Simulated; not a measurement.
# GaMo3: a trial structure relaxed, part 3 of 3

Aim: relax a trial structure of GaMo3 and see where it ends.

DFT PBE, scalar-relativistic, plane waves, PAW. The steps go on from the part before.

## (6) Full relaxation

The end of the coarse run is made exact in the group found at a tolerance of 0.06 Å and reduced to its primitive cell.

The input, input.yaml:

```yaml
crystal:
  lattice:
    - [0.0, 3.1431579499, 3.1431579499]
    - [3.1431579499, 0.0, 3.1431579499]
    - [3.1431579499, 3.1431579499, 0.0]
  atoms:
    - { symbol: Ga, position: [0.0, 0.0, 0.0] }
    - { symbol: Mo, position: [0.25, 0.25, 0.25] }
    - { symbol: Mo, position: [0.5, 0.5, 0.5] }
    - { symbol: Mo, position: [0.75, 0.75, 0.75] }
basis:
  ecutwfc: 420
kpoints:
  mp_grid: { grid: [12, 12, 12] }
hamiltonian:
  xc: pbe
scf:
  occupations: { method: gaussian, width: 0.1 }
output:
  forces: true
  stress: true
  eigenvalues: true
relax:
  adjacent_minimum: "off"
  f_tol: 0.01
  max_steps: 80
  cell: { stress_tol: 0.05 }
```

Command:

```console
$ dft run input.yaml --threads 1 --pin off --max-ram 2560MiB --backend cpu --events-out ev --progress --plain --runs-dir out
```

Standard output:

```text
Warning: RAYON_NUM_THREADS=1 ignored (pool sized by the plan → 1); use --threads N
Engine: dft, aarch64-unknown-linux-gnu
Pseudopotentials: kind: paw
Pseudopotential: Ga, paw, valence charge 13, recommended cutoff 420 eV (normal), Ga.paw
Pseudopotential: Mo, paw, valence charge 14, recommended cutoff 420 eV (normal), Mo.paw
Functional definition: PBE
  parameter kappa = 0.804
  parameter beta = 0.06672455060314922
  exchange = pbe_x(kappa = kappa, mu = beta*pi^2/3)
  correlation = pbe_c(beta = beta)
Crystal: 4 atoms, lattice volume = 62.105 Å³
Basis set: ecut = 420 eV, 1243 PW (Γ), exchange–correlation on 60×60×60 points (8 copies of the dense FFT grid, shifted against one another)
Bands: 33, of which v1, the nominal top of the filled ones, is band 28 counted from 1 (27 counted from 0)
Symmetry: 48 space group operations
Space group: Fm-3m (ITA 225), of the structure as read, at distance tolerance 4.0e-5 Å
k-points: 72 of 1728
Non-local potential: Ga, projectors of the file, l = 0: 2, l = 1: 2, l = 2: 3, l = 3: 1
Non-local potential: Mo, projectors of the file, l = 0: 3, l = 1: 2, l = 2: 2, l = 3: 1
PAW form: soft (Blöchl's): semilocal exchange-correlation on the pseudo side does not see the compensation charge
PAW one-centre angular grid: Ga, 590 points (default); XC on 64 Gauss nodes
PAW one-centre angular grid: Mo, 590 points (default); XC on 64 Gauss nodes
Initial density: superposition of atomic densities (neutral atoms: chi_scale 0, normalization atom), corrected by the library's trained network
Initial wavefunctions: pseudopotential atomic-orbital guess
Functional: x = pbe(κ = 0.804, μ = 0.2195149727645171), c = pbe(β = 0.06672455060314922)
SCF iter   1: F=—  HF=-18650.681995 eV  |F-HF|=—  |Δ(HF+E_count)|=         —  Δρ=6.65e-3  dr2=1.86e-2  ethr=1.77e-3  ⟨swp⟩=5.2  Hψ=8235  notcnv=0
preconditioner: auto → Kerker (q_TF=auto, 2.674 Å⁻¹)  [metal: Δε(μ)=0.026 eV  Ē_g=8.207 eV  σ=0.100 eV  W_gap=0.14  n_scr=14 (ndim 8)  ℏωp=26.2 eV  f_vac=0.000  D(μ)=3.34/eV (n_scr^D=26)]
SCF iter   2: F=—  HF=-18650.682009 eV  |F-HF|=—  |Δ(HF+E_count)|=   1.34e-5  Δρ=3.54e-3  dr2=4.51e-3  ethr=3.38e-5  ⟨swp⟩=1.6  Hψ=3200  notcnv=0
SCF iter   3: F=—  HF=-18650.681820 eV  |F-HF|=—  |Δ(HF+E_count)|=   1.88e-4  Δρ=6.60e-4  dr2=1.59e-4  ethr=8.19e-6  ⟨swp⟩=2.0  Hψ=3254  notcnv=0
SCF iter   4: F=—  HF=-18650.681700 eV  |F-HF|=—  |Δ(HF+E_count)|=   1.20e-4  Δρ=2.88e-4  dr2=3.20e-5  ethr=2.90e-7  ⟨swp⟩=2.0  Hψ=3341  notcnv=0
SCF iter   5: F=—  HF=-18650.681705 eV  |F-HF|=—  |Δ(HF+E_count)|=   4.51e-6  Δρ=6.57e-5  dr2=1.48e-6  ethr=5.81e-8  ⟨swp⟩=2.0  Hψ=2709  notcnv=0
SCF iter   6: F=-18650.681705 eV  HF=-18650.681705 eV  |F-HF|=3.17e-9  |Δ(HF+E_count)|=   2.15e-7  Δρ=1.10e-5  dr2=4.32e-8  ethr=1.82e-10  ⟨swp⟩=4.5  Hψ=10122  notcnv=0
SCF 1 converged in 6 iterations: F = -18650.681705 eV  dr2 = 4.32e-8
relax step   1: F+E_penalty+E_count = -18650.68170476 eV  Δ(F+E_penalty+E_count) = +0.000e0 eV  max|allowed force component| = 1.388e-17 eV/Å  Δτ_max = 0.0000 Å  P = -0.096 GPa  Ω = 62.105 Å³  (6 SCF iters, dr2 threshold 1.00e-7 eV, accepted)
Crystal: 4 atoms, lattice volume = 62.035 Å³
Initial density: handed on by an earlier stage of this run
Initial wavefunctions: those handed on with the density
iter 1 solved again at ethr=4.91e-9 eV; its pass at ethr=3.10e-3 eV (dr2=2.70e-6 eV) is discarded
SCF iter   1: F=—  HF=-18650.681716 eV  |F-HF|=—  |Δ(HF+E_count)|=         —  Δρ=6.69e-5  dr2=2.30e-6  ethr=4.91e-9  ⟨swp⟩=3.0  Hψ=12246  notcnv=0
preconditioner: auto → Kerker (q_TF=auto, 2.674 Å⁻¹)  [metal: Δε(μ)=0.019 eV  Ē_g=8.192 eV  σ=0.100 eV  W_gap=0.11  n_scr=14 (ndim 8)  ℏωp=26.2 eV  f_vac=0.000  D(μ)=3.41/eV (n_scr^D=26)]
SCF iter   2: F=—  HF=-18650.681716 eV  |F-HF|=—  |Δ(HF+E_count)|=   8.70e-7  Δρ=4.13e-5  dr2=8.31e-7  ethr=4.17e-9  ⟨swp⟩=1.0  Hψ=2376  notcnv=0
iter 3 did not close the SCF: its close was put off for the readings that it lacked (scf_convergence_deferred on its scf_iter line)
SCF iter   3: F=-18650.681716 eV  HF=-18650.681716 eV  |F-HF|=3.16e-8  |Δ(HF+E_count)|=   1.29e-8  Δρ=7.24e-6  dr2=2.27e-8  ethr=1.51e-9  ⟨swp⟩=2.1  Hψ=3285  notcnv=0
iter 4 did not close the SCF: its close was put off for the readings that it lacked (scf_convergence_deferred on its scf_iter line)
SCF iter   4: F=-18650.681716 eV  HF=-18650.681716 eV  |F-HF|=2.14e-9  |Δ(HF+E_count)|=   8.07e-9  Δρ=2.03e-6  dr2=1.84e-9  ethr=4.13e-11  ⟨swp⟩=2.0  Hψ=3441  notcnv=0
iter 5 did not close the SCF: its close was put off for the readings that it lacked (scf_convergence_deferred on its scf_iter line)
SCF iter   5: F=-18650.681716 eV  HF=-18650.681716 eV  |F-HF|=1.16e-10  |Δ(HF+E_count)|=  6.26e-10  Δρ=8.23e-7  dr2=2.40e-10  ethr=3.34e-12  ⟨swp⟩=2.2  Hψ=3600  notcnv=0
SCF iter   6: F=-18650.681716 eV  HF=-18650.681716 eV  |F-HF|=7.28e-12  |Δ(HF+E_count)|=  3.64e-11  Δρ=1.55e-7  dr2=1.51e-11  ethr=1.00e-12  ⟨swp⟩=1.4  Hψ=5131  notcnv=0
SCF 2 converged in 6 iterations: F = -18650.681716 eV  dr2 = 1.51e-11
relax step   2: F+E_penalty+E_count = -18650.68171646 eV  Δ(F+E_penalty+E_count) = -1.170e-5 eV  max|allowed force component| = 2.082e-16 eV/Å  Δτ_max = 0.0000 Å  P = +0.151 GPa  Ω = 62.035 Å³  energy of the carried Pulay correction = +2.380e-5 eV  (6 SCF iters, dr2 threshold 2.30e-8 eV, rejected (line search))
Crystal: 4 atoms, lattice volume = 62.078 Å³
iter 1 solved again at ethr=1.70e-9 eV; its pass at ethr=3.10e-3 eV (dr2=9.37e-7 eV) is discarded
SCF iter   1: F=—  HF=-18650.681721 eV  |F-HF|=—  |Δ(HF+E_count)|=         —  Δρ=3.95e-5  dr2=7.85e-7  ethr=1.70e-9  ⟨swp⟩=3.0  Hψ=12334  notcnv=0
preconditioner: auto → Kerker (q_TF=auto, 2.674 Å⁻¹)  [metal: Δε(μ)=0.019 eV  Ē_g=8.189 eV  σ=0.100 eV  W_gap=0.11  n_scr=14 (ndim 8)  ℏωp=26.2 eV  f_vac=0.000  D(μ)=3.41/eV (n_scr^D=26)]
SCF iter   2: F=—  HF=-18650.681722 eV  |F-HF|=—  |Δ(HF+E_count)|=   9.21e-7  Δρ=2.44e-5  dr2=2.88e-7  ethr=1.43e-9  ⟨swp⟩=1.0  Hψ=2376  notcnv=0
SCF iter   3: F=—  HF=-18650.681722 eV  |F-HF|=—  |Δ(HF+E_count)|=   7.86e-9  Δρ=4.20e-6  dr2=8.27e-9  ethr=5.24e-10  ⟨swp⟩=2.0  Hψ=3318  notcnv=0
SCF iter   4: F=—  HF=-18650.681722 eV  |F-HF|=—  |Δ(HF+E_count)|=   3.50e-9  Δρ=1.31e-6  dr2=7.73e-10  ethr=1.50e-11  ⟨swp⟩=2.0  Hψ=3433  notcnv=0
SCF iter   5: F=—  HF=-18650.681722 eV  |F-HF|=—  |Δ(HF+E_count)|=  3.64e-11  Δρ=4.70e-7  dr2=8.77e-11  ethr=1.41e-12  ⟨swp⟩=2.0  Hψ=3403  notcnv=0
SCF iter   6: F=-18650.681722 eV  HF=-18650.681722 eV  |F-HF|=7.28e-12  |Δ(HF+E_count)|=  2.18e-11  Δρ=9.11e-8  dr2=5.50e-12  ethr=1.00e-12  ⟨swp⟩=4.0  Hψ=7305  notcnv=0
SCF 3 converged in 6 iterations: F = -18650.681722 eV  dr2 = 5.50e-12
relax step   3: F+E_penalty+E_count = -18650.68172222 eV  Δ(F+E_penalty+E_count) = -1.746e-5 eV  max|allowed force component| = 2.336e-16 eV/Å  Δτ_max = 0.0000 Å  P = -0.000 GPa  Ω = 62.078 Å³  energy of the carried Pulay correction = +9.235e-6 eV  (6 SCF iters, accepted)
Initial wavefunctions: pseudopotential atomic-orbital guess (no wavefunctions were taken with the density)
iter 1 solved again at ethr=2.76e-8 eV; its pass at ethr=3.10e-3 eV (dr2=1.52e-5 eV) is discarded
SCF iter   1: F=—  HF=-18650.681720 eV  |F-HF|=—  |Δ(HF+E_count)|=         —  Δρ=6.09e-7  dr2=2.70e-10  ethr=2.76e-8  ⟨swp⟩=3.3  Hψ=14710  notcnv=0
eigensolver tolerance schedule: the retry pair's looser diagonalisation over-reported the residual by 56153.13 of it (diagonalisation noise at 1.00 of the residual, at the tolerance the schedule requests for it); recorded, not acted on — ethr = c·dr2/N_el stays at c = 1.0e-1
SCF iter   2: F=—  HF=-18650.681721 eV  |F-HF|=—  |Δ(HF+E_count)|=   4.86e-7  Δρ=3.61e-7  dr2=7.82e-11  ethr=1.00e-12  ⟨swp⟩=3.0  Hψ=5936  notcnv=0
iter 3 did not close the SCF: its close was put off for the readings that it lacked (scf_convergence_deferred on its scf_iter line)
SCF iter   3: F=-18650.681721 eV  HF=-18650.681721 eV  |F-HF|=3.27e-11  |Δ(HF+E_count)|=  3.64e-12  Δρ=2.40e-7  dr2=3.28e-11  ethr=1.00e-12  ⟨swp⟩=1.0  Hψ=2376  notcnv=0
iter 4 did not close the SCF: its close was put off for the readings that it lacked (scf_convergence_deferred on its scf_iter line)
SCF iter   4: F=-18650.681721 eV  HF=-18650.681721 eV  |F-HF|=0.00e0  |Δ(HF+E_count)|=  1.09e-11  Δρ=2.88e-8  dr2=4.71e-13  ethr=1.00e-12  ⟨swp⟩=1.0  Hψ=2376  notcnv=0
iter 5 did not close the SCF: its close was put off for the readings that it lacked (scf_convergence_deferred on its scf_iter line)
SCF iter   5: F=-18650.681721 eV  HF=-18650.681721 eV  |F-HF|=3.64e-12  |Δ(HF+E_count)|=    0.00e0  Δρ=1.95e-8  dr2=1.03e-13  ethr=1.00e-12  ⟨swp⟩=1.0  Hψ=2376  notcnv=0
iter 6 did not close the SCF: its close was put off for the readings that it lacked (scf_convergence_deferred on its scf_iter line)
SCF iter   6: F=-18650.681721 eV  HF=-18650.681721 eV  |F-HF|=0.00e0  |Δ(HF+E_count)|=    0.00e0  Δρ=8.66e-9  dr2=3.90e-14  ethr=1.00e-12  ⟨swp⟩=1.0  Hψ=2376  notcnv=0
SCF iter   7: F=-18650.681721 eV  HF=-18650.681721 eV  |F-HF|=0.00e0  |Δ(HF+E_count)|=    0.00e0  Δρ=3.94e-9  dr2=8.01e-15  ethr=1.00e-12  ⟨swp⟩=1.7  Hψ=5233  notcnv=0
SCF 4 converged in 7 iterations: F = -18650.681721 eV  dr2 = 8.01e-15
relax step   4: F+E_penalty+E_count = -18650.68172080 eV  Δ(F+E_penalty+E_count) = +1.423e-6 eV  max|allowed force component| = 1.920e-16 eV/Å  Δτ_max = 0.0000 Å  P = -0.000 GPa  Ω = 62.078 Å³  stress off target by 3.02e-4 GPa  SCF on the basis re-selected at this cell (its energy is not comparable with the rows above)  (7 SCF iters)
basis re-selected at this cell: Δ(F+E_penalty+E_count) = +1.423e-6 eV, ΔP = -0.000 GPa vs the last step (what re-selecting the basis moved, of the pressure what is left beyond the Pulay correction that the steps carried, after the strain that the cell walked since its last selection, with what the two solves' SCF thresholds leave and, on support functions, any second-order correction that the steps lacked; it is no measure of the basis error at this ecutwfc). This SCF's stress stands 3.02e-4 GPa from its target on what of the cell is left free (relax.cell.stress_tol is 5.00e-2 GPa) and its largest allowed force component is 1.92e-16 eV/Å (relax.f_tol is 1.00e-2 eV/Å): within both
SCF converged after 7 iterations
Free energy (F): -18650.681721 eV
Harris-Foulkes:  -18650.681721 eV  (|F-HF|=0.00e0)
Internal energy: -18650.664654 eV  (E = F + TS)
E sigma→0 (E₀):  -18650.673187 eV
Entropy (-TS):   -0.017067 eV (-4.267 meV/atom)
Fermi energy:    18.838996 eV
--- Per-component energies (eV) ---
  E_band       = -162.524661
  E_kinetic    = 1440.728850
  E_local      = -3979.768021  (includes V_loc(G=0)·N_el)
  E_nonlocal   = 853.821561
  E_hartree    = 1555.597767
  E_xc         = -620.127209
  E_vxc        = -745.867017  (∫ρ·V_xc dr)
  E_paw        = -11592.611212  (= ΣΔE_a)
  E_vpaw       = -842.635584  (= ΣTr[D̂ρ^β])
  E_aug_tail   = 0.000014  (compensation charges beyond the density's cutoff)
  E_ewald      = -6308.306405
  E_smearing   = -0.017067  (= −TS)
  E_closure    = 0.000000  (closes the sum)
  Σ components = -18650.681721   (vs F -18650.681721, Δ=0.00e0)
--- Forces (eV/Å), atoms counted from 1 ---
  atom   1  Ga    -0.00000000     0.00000000    -0.00000000
  atom   2  Mo    -0.00000000    -0.00000000    -0.00000000
  atom   3  Mo     0.00000000    -0.00000000     0.00000000
  atom   4  Mo     0.00000000     0.00000000     0.00000000
  max |Σ_I F_I| component: 9.25e-18 eV/Å
--- Stress (GPa, compression-positive) ---
       -0.000302       0.000000       0.000000
        0.000000      -0.000302       0.000000
        0.000000       0.000000      -0.000302
  P = ⅓ Tr σ = -0.0003 GPa (-0.003 kbar)
--- Band table (eV; the first three rows and the last of 72) ---
  k-point 0: bands = ["-42.2117", "-41.7996", "-41.7857", "-16.4428", "-16.4428", "-16.4428", "-16.0646", "-16.0646", "-16.0646", "-15.6420", "-15.6420", "-15.6420", "4.3898", "4.3898", "4.3898", "4.4020", "4.4020", "9.7093", "14.8294", "14.8294", "15.2576", "15.2576", "15.2576", "17.0454", "17.0454", "17.0454", "20.7207", "20.7207", "20.7207", "20.9548", "20.9548", "21.6352", "21.6352"]
  k-point 1: bands = ["-42.2084", "-41.8007", "-41.7881", "-16.4535", "-16.4515", "-16.4515", "-16.0556", "-16.0556", "-16.0393", "-15.6574", "-15.6422", "-15.6422", "4.3885", "4.3895", "4.3895", "4.4034", "4.4034", "9.8022", "14.7537", "14.7537", "15.1442", "15.4298", "15.4298", "17.0271", "17.0271", "17.0682", "20.3725", "20.5283", "20.5283", "20.9234", "20.9234", "21.6689", "21.6689"]
  k-point 2: bands = ["-42.1991", "-41.8040", "-41.7944", "-16.4734", "-16.4734", "-16.4733", "-16.0329", "-16.0329", "-15.9802", "-15.6989", "-15.6427", "-15.6427", "4.3847", "4.3886", "4.3886", "4.4071", "4.4071", "10.0686", "14.6837", "14.6837", "14.9086", "15.7621", "15.7621", "16.9944", "16.9944", "16.9998", "19.7027", "20.0784", "20.0784", "20.8640", "20.8640", "21.6472", "21.6472"]
  k-point 71: bands = ["-42.1363", "-41.8318", "-41.8318", "-16.6773", "-16.4843", "-16.4843", "-16.1014", "-15.8125", "-15.8107", "-15.7101", "-15.7101", "-15.6586", "4.3727", "4.3727", "4.3839", "4.4126", "4.4245", "11.5727", "14.4580", "14.4580", "15.6737", "16.2803", "16.5591", "16.9686", "16.9686", "17.8070", "17.8070", "18.9354", "19.3909", "19.8407", "20.3046", "20.5911", "20.5911"]
--- Relaxed structure (3 steps of the walk, 2 accepted, 1 SCFs on fresh bases) ---
  F+E_penalty+E_count = -18650.68172080 eV   max|allowed force component| = 1.920e-16 eV/Å   (the final SCF, on the basis selected at the relaxed cell)
  cell:  # Å, volume = 62.0779 Å³
    - [-1.9107645123358462e-35, 3.1426965729282954, 3.1426965729282954]
    - [3.1426965729282954, -1.4330733842518846e-35, 3.1426965729282954]
    - [3.1426965729282954, 3.1426965729282954, -7.961518801399358e-36]
  atoms:
    - { symbol: Ga, position: [4.765365880282469e-36, -4.3664484027446314e-36, -5.4070297969323696e-36] }
    - { symbol: Mo, position: [0.24999999999999997, 0.24999999999999997, 0.24999999999999997] }
    - { symbol: Mo, position: [0.49999999999999994, 0.49999999999999994, 0.49999999999999994] }
    - { symbol: Mo, position: [0.7499999999999999, 0.7499999999999999, 0.7499999999999999] }
```

Wall time 27 s (1 thread of Arm Neoverse V2, shared host); peak memory 0.41 GiB.

Step by step:

| step | E - E(step 1) (eV/cell) | largest force component (eV/Å) | pressure (GPa) | volume (Å³) |
| --- | --- | --- | --- | --- |
| 1 | 0.0000 | 0.0000 | -0.10 | 62.11 |
| 2 | 0.0000 | 0.0000 | 0.15 | 62.03 |
| 3 | 0.0000 | 0.0000 | 0.00 | 62.08 |
| 4 | 0.0000 | 0.0000 | 0.00 | 62.08 |

Step 1 is the start. Step 4 repeats the geometry before it on a plane-wave basis chosen anew for that cell, so its energy need not be comparable with the rows above. Step 2 was tried and not accepted.

Lengths and angles in the start's conventional setting:

|  | before | after | change |
| --- | --- | --- | --- |
| a (Å) | 6.286 | 6.285 | 0.0 % |
| b (Å) | 6.286 | 6.285 | 0.0 % |
| c (Å) | 6.286 | 6.285 | 0.0 % |
| volume (Å³/atom) | 15.53 | 15.52 | 0.0 % |
| shortest distance (Å) | 2.722 | 2.722 | 0.0 % |
| space group (0.01 Å) | Fm-3m | Fm-3m | same |

Forces and stress were held to the start's 48 operations: a distortion of lower symmetry was not tested.

## (7) Outcome

This closing draws on all 3 parts. Changes of volume or cell count from the first structure of part 1.

```
                              quantity                                                                      value
symmetry at the end (tolerance 0.05 Å)                                                space group Fm-3m (No. 225)
                     conventional cell  a = 6.285 Å, b = 6.285 Å, c = 6.285 Å, α = 90.00°, β = 90.00°, γ = 90.00°
                                volume                                                              15.52 Å³/atom
              energy over the elements                                                              +0.10 eV/atom
                       gap on the mesh                                                               none (metal)
```

**Reading.** The space group Fm-3m (No. 225) is kept, and the volume per atom shrinks by 14.6 % from the first guess. The formation energy is positive, so the separate elements lie lower. No finished test with a distortion of lower symmetry is shown, so the end may be a saddle point. Other magnetic orders were not searched.
